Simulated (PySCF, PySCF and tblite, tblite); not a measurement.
# C6H11NS: conformers and averaged spectra, part 2 of 4

PySCF and tblite. Atoms count from 0. Earlier steps stand in the parts before.

## Step 5: GFN2-xTB relaxation, conformer 7

Job settings and geometry (Å):

```
{"job": {"xc": "GFN2-xTB", "basis": "xTB", "kind": "relax"}, "charge": 0, "multiplicity": 1}
N      2.522600     0.271200     1.010600
C      2.002200     0.103100    -0.351300
C      0.514700     0.239300    -0.391400
C     -0.047700     1.265600    -1.092600
S     -1.741900     1.544500    -1.243800
C     -2.413000     0.509000     0.071800
C     -1.775400    -0.866500     0.025600
C     -0.274400    -0.816500     0.341900
H      3.537200     0.256400     0.989200
H      2.234300    -0.523600     1.586700
H      2.491600     0.834500    -0.991200
H      2.294200    -0.890500    -0.720500
H      0.590400     1.975000    -1.581200
H     -3.486800     0.430800    -0.065900
H     -2.233300     1.001300     1.043300
H     -1.945400    -1.334700    -0.938400
H     -2.265800    -1.515200     0.768100
H      0.140900    -1.813100     0.109400
H     -0.154100    -0.661500     1.422300
```

Standard output:

```text
step      E/eV     max force
  0    -669.13437    2.436
  1    -669.18250    1.918
  2    -669.20988    0.289
  3    -669.21700    0.255
  4    -669.22747    0.248
  5    -669.23184    0.191
  6    -669.23587    0.124
  7    -669.23736    0.093
  8    -669.23862    0.092
  9    -669.23975    0.095
 10    -669.24085    0.095
 11    -669.24186    0.094
 12    -669.24289    0.082
 13    -669.24391    0.105
 14    -669.24493    0.087
 15    -669.24605    0.091
 16    -669.24737    0.092
 17    -669.24876    0.092
 18    -669.24992    0.092
 19    -669.25075    0.056
 20    -669.25141    0.058
 21    -669.25199    0.050
 22    -669.25250    0.049
 23    -669.25294    0.047
 24    -669.25337    0.050
 25    -669.25376    0.052
 26    -669.25404    0.043
 27    -669.25422    0.035
 28    -669.25422    0.035
 29    -669.25430    0.029
 30    -669.25451    0.020
 31    -669.25456    0.019
 32    -669.25468    0.024
 33    -669.25476    0.024
 34    -669.25483    0.021
 35    -669.25490    0.024
 36    -669.25500    0.026
 37    -669.25510    0.025
 38    -669.25521    0.024
 39    -669.25532    0.028
 40    -669.25545    0.033
 41    -669.25560    0.034
 42    -669.25575    0.029
 43    -669.25591    0.028
 44    -669.25608    0.027
 45    -669.25626    0.027
 46    -669.25641    0.023
 47    -669.25654    0.026
 48    -669.25670    0.034
 49    -669.25692    0.038
 50    -669.25718    0.040
 51    -669.25743    0.037
 52    -669.25761    0.031
 53    -669.25777    0.028
 54    -669.25797    0.033
 55    -669.25817    0.031
 56    -669.25830    0.026
 57    -669.25837    0.018
 58    -669.25843    0.016
 59    -669.25848    0.017
 60    -669.25853    0.015
 61    -669.25857    0.016
 62    -669.25861    0.014
 63    -669.25864    0.014
 64    -669.25867    0.011
 65    -669.25869    0.012
 66    -669.25871    0.011
 67    -669.25872    0.009
 68    -669.25873    0.007
 69    -669.25873    0.007
 70    -669.25874    0.005
 71    -669.25874    0.004
 72    -669.25874    0.004
```

Gain 0.124 eV; displacement 0.12 Å root mean square.

GFN2-xTB relaxation, conformer 8:

Job settings and geometry (Å):

```
{"job": {"xc": "GFN2-xTB", "basis": "xTB", "kind": "relax"}, "charge": 0, "multiplicity": 1}
N      2.749200     0.086300    -0.699700
C      1.849200    -0.779400     0.045100
C      0.412900    -0.508200    -0.252500
C     -0.313000    -1.388700    -0.973700
S     -1.990900    -1.255100    -1.338600
C     -2.519500     0.012600    -0.167300
C     -1.541800     1.181500    -0.178600
C     -0.149900     0.779200     0.328800
H      2.651800     1.042000    -0.361900
H      3.701900    -0.179000    -0.510600
H      2.107200    -1.825000    -0.184000
H      2.029800    -0.664200     1.130900
H      0.171600    -2.284800    -1.343700
H     -2.583200    -0.428900     0.832500
H     -3.517600     0.364100    -0.447600
H     -1.931500     1.980300     0.479600
H     -1.466200     1.607500    -1.180900
H     -0.193300     0.656800     1.416000
H      0.523300     1.612300     0.124500
```

Standard output:

```text
step      E/eV     max force
  0    -669.13817    1.689
  1    -669.18058    1.200
  2    -669.19569    0.274
  3    -669.20243    0.241
  4    -669.21159    0.240
  5    -669.21663    0.175
  6    -669.22008    0.100
  7    -669.22135    0.073
  8    -669.22247    0.073
  9    -669.22362    0.076
 10    -669.22473    0.077
 11    -669.22565    0.065
 12    -669.22650    0.070
 13    -669.22738    0.078
 14    -669.22830    0.085
 15    -669.22933    0.088
 16    -669.23053    0.110
 17    -669.23182    0.093
 18    -669.23286    0.066
 19    -669.23350    0.058
 20    -669.23393    0.041
 21    -669.23440    0.061
 22    -669.23496    0.066
 23    -669.23552    0.054
 24    -669.23594    0.045
 25    -669.23624    0.043
 26    -669.23650    0.045
 27    -669.23676    0.043
 28    -669.23704    0.049
 29    -669.23735    0.042
 30    -669.23767    0.050
 31    -669.23797    0.047
 32    -669.23826    0.045
 33    -669.23855    0.040
 34    -669.23888    0.044
 35    -669.23923    0.051
 36    -669.23955    0.037
 37    -669.23955    0.037
 38    -669.23969    0.029
 39    -669.24001    0.034
 40    -669.24010    0.031
 41    -669.24031    0.029
 42    -669.24048    0.029
 43    -669.24064    0.041
 44    -669.24083    0.044
 45    -669.24104    0.039
 46    -669.24123    0.039
 47    -669.24143    0.047
 48    -669.24168    0.056
 49    -669.24199    0.052
 50    -669.24231    0.037
 51    -669.24258    0.034
 52    -669.24278    0.033
 53    -669.24297    0.031
 54    -669.24315    0.030
 55    -669.24336    0.035
 56    -669.24359    0.042
 57    -669.24386    0.046
 58    -669.24416    0.051
 59    -669.24447    0.044
 60    -669.24480    0.039
 61    -669.24517    0.047
 62    -669.24560    0.050
 63    -669.24605    0.049
 64    -669.24645    0.049
 65    -669.24678    0.050
 66    -669.24709    0.045
 67    -669.24741    0.046
 68    -669.24774    0.044
 69    -669.24804    0.047
 70    -669.24830    0.047
 71    -669.24854    0.037
 72    -669.24883    0.048
 73    -669.24919    0.048
 74    -669.24958    0.045
 75    -669.24992    0.041
 76    -669.25017    0.039
 77    -669.25037    0.033
 78    -669.25057    0.032
 79    -669.25077    0.034
 80    -669.25094    0.030
 81    -669.25107    0.026
 82    -669.25119    0.028
 83    -669.25131    0.030
 84    -669.25142    0.028
 85    -669.25150    0.021
 86    -669.25154    0.013
 87    -669.25157    0.010
 88    -669.25159    0.008
 89    -669.25160    0.006
 90    -669.25161    0.008
 91    -669.25162    0.009
 92    -669.25162    0.007
 93    -669.25163    0.006
 94    -669.25164    0.006
 95    -669.25164    0.005
 96    -669.25165    0.005
 97    -669.25165    0.004
 98    -669.25166    0.005
 99    -669.25166    0.007
100    -669.25167    0.006
101    -669.25168    0.006
102    -669.25168    0.007
103    -669.25169    0.009
104    -669.25171    0.012
105    -669.25173    0.012
106    -669.25176    0.012
107    -669.25179    0.012
108    -669.25183    0.013
109    -669.25187    0.018
110    -669.25191    0.014
111    -669.25195    0.011
112    -669.25197    0.011
113    -669.25199    0.010
114    -669.25200    0.010
115    -669.25201    0.008
116    -669.25202    0.007
117    -669.25202    0.006
118    -669.25203    0.003
```

Gain 0.114 eV; displacement 0.22 Å root mean square.

## Step 6: Shieldings, conformer 1: PBE0/pcSseg-1

Job settings and geometry (Å):

```
{"job": {"xc": "PBE0", "basis": "pcSseg-1", "kind": "nmr", "pop": true}, "charge": 0, "multiplicity": 1}
N      2.786515     0.017663     0.605701
C      1.941164    -0.646097    -0.377961
C      0.458978    -0.502306    -0.104921
C     -0.191286    -1.450338     0.561319
S     -1.882344    -1.457895     1.013395
C     -2.459190     0.030073     0.132683
C     -1.430747     1.142594     0.218059
C     -0.170917     0.783664    -0.565194
H      2.622458    -0.378650     1.525521
H      2.560962     1.006188     0.654806
H      2.176524    -0.215214    -1.355650
H      2.221363    -1.701905    -0.388654
H      0.302907    -2.349435     0.895428
H     -3.396535     0.309418     0.612313
H     -2.654002    -0.250285    -0.902971
H     -1.176671     1.317604     1.266240
H     -1.863951     2.061533    -0.184419
H      0.558325     1.593287    -0.469276
H     -0.413356     0.699351    -1.630661
```

Standard output:

```text
coarse grid: 16024 points
cycle   1  E = -687.5499922678  dE =  1.042e+00  |g| = 4.196e-01  |ddm| = 4.014e+00
cycle   2  E = -687.5444169459  dE =  5.575e-03  |g| = 4.673e-01  |ddm| = 8.607e-01
cycle   3  E = -687.5947471643  dE = -5.033e-02  |g| = 7.298e-02  |ddm| = 4.897e-01
cycle   4  E = -687.5957900740  dE = -1.043e-03  |g| = 3.662e-02  |ddm| = 1.326e-01
cycle   5  E = -687.5961049984  dE = -3.149e-04  |g| = 1.168e-02  |ddm| = 4.533e-02
cycle   6  E = -687.5961364332  dE = -3.143e-05  |g| = 2.707e-03  |ddm| = 1.258e-02
cycle   7  E = -687.5961379544  dE = -1.521e-06  |g| = 4.691e-04  |ddm| = 2.851e-03
final grid: 149080 points
cycle   8  E = -687.6455507174  dE = -4.975e-05  |g| = 1.058e-02  |ddm| = 4.008e-02
cycle   9  E = -687.6455280033  dE =  2.271e-05  |g| = 1.409e-02  |ddm| = 2.420e-02
cycle  10  E = -687.6455782333  dE = -5.023e-05  |g| = 1.636e-03  |ddm| = 1.610e-02
cycle  11  E = -687.6455788873  dE = -6.540e-07  |g| = 4.363e-04  |ddm| = 2.033e-03
cycle  12  E = -687.6455789304  dE = -4.311e-08  |g| = 1.152e-04  |ddm| = 4.773e-04
cycle  13  E = -687.6455789333  dE = -2.921e-09  |g| = 3.591e-05  |ddm| = 1.425e-04
cycle  14  E = -687.6455789336  dE = -2.997e-10  |g| = 7.113e-06  |ddm| = 3.887e-05
converged SCF energy = -687.6455789336

GIAO shielding tensors (ppm)
atom      isotropic    diamagn.    paramagn.     s11        s22        s33       span
  0 N      222.214     318.101     -95.887    188.325    224.073    254.242     65.917
  1 C      131.564     242.541    -110.978    113.136    130.819    150.737     37.601
  2 C       46.041     260.677    -214.636    -63.070     36.997    164.195    227.265
  3 C       62.592     255.743    -193.151    -33.840     77.693    143.923    177.763
  4 S      491.231    1055.297    -564.066    322.983    515.332    635.379    312.397
  5 C      154.551     250.392     -95.841    145.880    156.825    160.949     15.069
  6 C      160.460     247.264     -86.803    148.239    159.890    173.253     25.014
  7 C      157.523     246.972     -89.449    146.859    160.453    165.257     18.397
  8 H       31.633      32.412      -0.779     25.895     29.351     39.651     13.756
  9 H       30.563      32.610      -2.047     24.065     29.730     37.893     13.828
 10 H       28.756      29.424      -0.668     24.379     28.699     33.189      8.809
 11 H       28.476      29.731      -1.255     23.475     28.907     33.046      9.571
 12 H       25.781      32.460      -6.679     22.263     26.676     28.404      6.140
 13 H       29.080      29.140      -0.059     23.860     26.972     36.409     12.549
 14 H       28.800      30.302      -1.502     23.807     27.140     35.453     11.645
 15 H       30.074      30.966      -0.893     26.680     28.217     35.324      8.644
 16 H       29.576      29.735      -0.159     24.363     27.974     36.392     12.029
 17 H       29.643      32.325      -2.681     24.972     29.438     34.519      9.547
 18 H       29.615      31.202      -1.587     25.630     27.607     35.609      9.979
```

It took 42 s on 1 thread of Arm Neoverse V2, shared host; peak memory 0.88 GiB.

Key values: HOMO -5.81 eV, LUMO 0.28 eV; dipole 2.03 D.

The fields below are evaluated on a grid from the run's orbitals.

Frontier orbitals at PBE0/pcSseg-1, with the share of their density that lies nearest to each atom:

| orbital | energy (eV) | lies on |
| --- | --- | --- |
| HOMO | -5.81 | S4 45 %; C2 21 %; C3 11 % |
| LUMO | 0.28 | C2, C3 about 25 % each; S4 9 %; H12, H18 about 7 % each |

ELF in a plane through or near 7 of the atoms.

Ten even steps from ' ' (0.00) to '@' (1.00):
```
                                                        
                                                        
                                                        
                                                        
                        ==**..      ==++..              
                      --@@@@%%..  **@@@@@@--            
              ..::..  --@@@@@@::..%%@@@@@@++            
        ++**++====--    ##@@##****##@@@@##..            
      ::%%@@@@##++==..  ::++==%%##::==++..              
      --%%@@@@%%%%##--==++##********@@##==**##==        
        ==**++++**++++##====--  ..**==..##@@@@@@--      
              ..::----==##%%++....**++..%%@@@@@@::      
              ..--..  ::++----##++++%%**--++**--        
                    ..%%@@==**%%::**::**::              
                    ##@@@@@@==**--::++%%==              
                    %%@@@@%%  --%%@@@@%%++..            
                    --%%%%--  ..**%%%%**--              
                                ::----::                
                                                        
                                                        
```
The map spans 12.0 Å across and 10.0 Å up, centred on the molecule. Atoms in the plane (x, y in Å): C3 (-0.1, -1.5), S4 (1.6, -2.0), C5 (2.4, -0.4), C6 (1.6, 0.8), H12 (-0.7, -2.4), H16 (2.2, 1.7), H17 (-0.2, 1.8).

On the surface of density 0.002 e/bohr³ the electrostatic potential runs from -1.70 V near N0 to 1.22 V near H9.

## Step 7: Shieldings, conformer 2: PBE0/pcSseg-1

Job settings and geometry (Å):

```
{"job": {"xc": "PBE0", "basis": "pcSseg-1", "kind": "nmr", "pop": false}, "charge": 0, "multiplicity": 1}
N     -2.942912     0.835589     0.198343
C     -2.018578    -0.219852    -0.151680
C     -0.532866     0.064240    -0.021742
C     -0.077283     1.194900     0.503059
S      1.595609     1.680124     0.689844
C      2.430090     0.337382    -0.215578
C      1.758184    -0.995143     0.057595
C      0.354262    -1.034703    -0.539814
H     -2.840376     1.089955     1.174687
H     -2.765441     1.662589    -0.361694
H     -2.260951    -1.088521     0.472186
H     -2.220481    -0.502818    -1.191745
H     -0.732858     1.961691     0.886429
H      3.462540     0.348170     0.132022
H      2.405627     0.584226    -1.277691
H      1.703133    -1.156208     1.136581
H      2.362787    -1.795456    -0.375809
H     -0.109801    -1.998000    -0.312872
H      0.419513    -0.958915    -1.630914
```

Standard output:

```text
coarse grid: 16024 points
cycle   1  E = -687.5517660564  dE =  1.052e+00  |g| = 4.178e-01  |ddm| = 4.048e+00
cycle   2  E = -687.5480536997  dE =  3.712e-03  |g| = 4.580e-01  |ddm| = 9.101e-01
cycle   3  E = -687.5965898511  dE = -4.854e-02  |g| = 5.994e-02  |ddm| = 5.083e-01
cycle   4  E = -687.5973046472  dE = -7.148e-04  |g| = 2.848e-02  |ddm| = 1.185e-01
cycle   5  E = -687.5974853798  dE = -1.807e-04  |g| = 1.137e-02  |ddm| = 4.250e-02
cycle   6  E = -687.5975151260  dE = -2.975e-05  |g| = 3.005e-03  |ddm| = 1.301e-02
cycle   7  E = -687.5975170832  dE = -1.957e-06  |g| = 5.083e-04  |ddm| = 3.085e-03
final grid: 149080 points
cycle   8  E = -687.6472817660  dE = -4.660e-05  |g| = 1.069e-02  |ddm| = 4.819e-02
cycle   9  E = -687.6472611056  dE =  2.066e-05  |g| = 1.395e-02  |ddm| = 2.419e-02
cycle  10  E = -687.6473095299  dE = -4.842e-05  |g| = 1.472e-03  |ddm| = 1.605e-02
cycle  11  E = -687.6473100522  dE = -5.223e-07  |g| = 4.328e-04  |ddm| = 1.976e-03
cycle  12  E = -687.6473100943  dE = -4.208e-08  |g| = 1.093e-04  |ddm| = 4.696e-04
cycle  13  E = -687.6473100968  dE = -2.578e-09  |g| = 3.567e-05  |ddm| = 1.390e-04
cycle  14  E = -687.6473100972  dE = -3.076e-10  |g| = 6.322e-06  |ddm| = 4.273e-05
converged SCF energy = -687.6473100972

GIAO shielding tensors (ppm)
atom      isotropic    diamagn.    paramagn.     s11        s22        s33       span
  0 N      238.043     316.776     -78.733    203.599    239.005    271.524     67.925
  1 C      132.888     242.222    -109.334    107.910    130.841    159.911     52.001
  2 C       46.774     262.677    -215.904    -54.655     36.624    158.352    213.007
  3 C       68.494     256.205    -187.711    -28.557     75.744    158.295    186.852
  4 S      489.721    1055.696    -565.975    314.788    518.243    636.133    321.345
  5 C      153.975     250.890     -96.915    144.911    156.122    160.890     15.979
  6 C      161.415     247.258     -85.843    148.663    162.469    173.115     24.451
  7 C      156.864     246.871     -90.007    145.769    160.703    164.120     18.351
  8 H       30.879      31.824      -0.945     25.048     27.686     39.903     14.855
  9 H       31.234      31.863      -0.629     25.321     27.993     40.387     15.066
 10 H       28.544      29.117      -0.572     23.129     29.371     33.134     10.005
 11 H       28.402      29.120      -0.718     22.653     29.955     32.600      9.947
 12 H       26.007      34.149      -8.142     22.073     25.560     30.389      8.315
 13 H       29.031      29.372      -0.341     23.693     26.985     36.414     12.721
 14 H       28.740      30.636      -1.896     23.831     27.122     35.268     11.437
 15 H       29.998      30.722      -0.724     26.622     27.905     35.466      8.844
 16 H       29.654      29.376       0.278     24.322     27.963     36.677     12.356
 17 H       29.900      31.600      -1.700     24.686     29.767     35.247     10.561
 18 H       29.667      31.266      -1.599     25.831     27.896     35.273      9.442
```

It took 33 s on 1 thread of Arm Neoverse V2, shared host; peak memory 0.89 GiB.

This run: HOMO -5.83 eV, LUMO 0.41 eV; dipole 1.71 D.

## Step 8: Shieldings, conformer 3: PBE0/pcSseg-1

Job settings and geometry (Å):

```
{"job": {"xc": "PBE0", "basis": "pcSseg-1", "kind": "nmr", "pop": false}, "charge": 0, "multiplicity": 1}
N     -2.747019    -0.093500    -0.889341
C     -2.019108    -0.341107     0.347716
C     -0.514300    -0.365713     0.188969
C      0.147880    -1.514808     0.271192
S      1.865402    -1.771118     0.055754
C      2.387832    -0.106414    -0.474975
C      1.621921     0.967396     0.274400
C      0.144089     0.955310    -0.107322
H     -2.477135     0.801113    -1.284539
H     -2.527678    -0.812461    -1.571130
H     -2.301812     0.446899     1.053382
H     -2.366950    -1.297820     0.745024
H     -0.351911    -2.441866     0.504939
H      2.226274    -0.032505    -1.551102
H      3.456553    -0.056460    -0.269680
H      2.053826     1.943165     0.039117
H      1.723168     0.799482     1.348789
H      0.048807     1.187824    -1.174598
H     -0.379641     1.741832     0.442996
```

Standard output:

```text
coarse grid: 16024 points
cycle   1  E = -687.5499184702  dE =  1.040e+00  |g| = 4.199e-01  |ddm| = 4.020e+00
cycle   2  E = -687.5443893937  dE =  5.529e-03  |g| = 4.668e-01  |ddm| = 8.743e-01
cycle   3  E = -687.5947168017  dE = -5.033e-02  |g| = 7.273e-02  |ddm| = 4.952e-01
cycle   4  E = -687.5957488047  dE = -1.032e-03  |g| = 3.692e-02  |ddm| = 1.349e-01
cycle   5  E = -687.5960714731  dE = -3.227e-04  |g| = 1.149e-02  |ddm| = 4.553e-02
cycle   6  E = -687.5961016740  dE = -3.020e-05  |g| = 2.708e-03  |ddm| = 1.222e-02
cycle   7  E = -687.5961032055  dE = -1.531e-06  |g| = 4.714e-04  |ddm| = 3.019e-03
final grid: 149080 points
cycle   8  E = -687.6461576391  dE = -5.557e-05  |g| = 1.055e-02  |ddm| = 4.340e-02
cycle   9  E = -687.6461354050  dE =  2.223e-05  |g| = 1.396e-02  |ddm| = 2.452e-02
cycle  10  E = -687.6461851972  dE = -4.979e-05  |g| = 1.668e-03  |ddm| = 1.638e-02
cycle  11  E = -687.6461858787  dE = -6.815e-07  |g| = 4.527e-04  |ddm| = 2.124e-03
cycle  12  E = -687.6461859246  dE = -4.594e-08  |g| = 1.260e-04  |ddm| = 4.940e-04
cycle  13  E = -687.6461859282  dE = -3.548e-09  |g| = 3.851e-05  |ddm| = 1.579e-04
cycle  14  E = -687.6461859285  dE = -3.436e-10  |g| = 8.308e-06  |ddm| = 4.399e-05
converged SCF energy = -687.6461859285

GIAO shielding tensors (ppm)
atom      isotropic    diamagn.    paramagn.     s11        s22        s33       span
  0 N      222.815     318.318     -95.503    190.067    226.795    251.583     61.516
  1 C      127.553     241.925    -114.372    109.574    122.556    150.530     40.956
  2 C       46.638     261.340    -214.702    -59.903     37.919    161.899    221.802
  3 C       63.472     255.816    -192.344    -31.980     79.469    142.926    174.906
  4 S      492.371    1055.292    -562.921    329.403    507.134    640.575    311.171
  5 C      154.596     250.410     -95.813    146.047    156.587    161.155     15.109
  6 C      161.974     246.746     -84.772    149.026    162.040    174.857     25.831
  7 C      157.257     247.224     -89.967    145.247    160.252    166.272     21.024
  8 H       30.530      32.384      -1.855     23.996     29.690     37.903     13.906
  9 H       31.561      32.167      -0.606     25.888     29.192     39.603     13.716
 10 H       28.555      29.366      -0.811     24.213     28.471     32.980      8.767
 11 H       28.477      29.886      -1.410     23.518     29.314     32.597      9.079
 12 H       25.817      32.431      -6.614     22.545     26.636     28.271      5.726
 13 H       28.780      30.565      -1.785     24.059     27.130     35.151     11.091
 14 H       29.104      29.099       0.004     23.872     26.998     36.440     12.568
 15 H       29.626      29.615       0.011     24.409     27.948     36.521     12.112
 16 H       29.965      30.577      -0.612     26.459     27.844     35.592      9.133
 17 H       29.324      32.008      -2.684     25.001     28.680     34.289      9.288
 18 H       29.832      31.942      -2.110     24.656     29.623     35.217     10.561
```

It took 33 s on 1 thread of Arm Neoverse V2, shared host; peak memory 0.89 GiB.

Key values: HOMO -5.85 eV, LUMO 0.30 eV; dipole 2.14 D.

(Continued in part 3 of 4.)
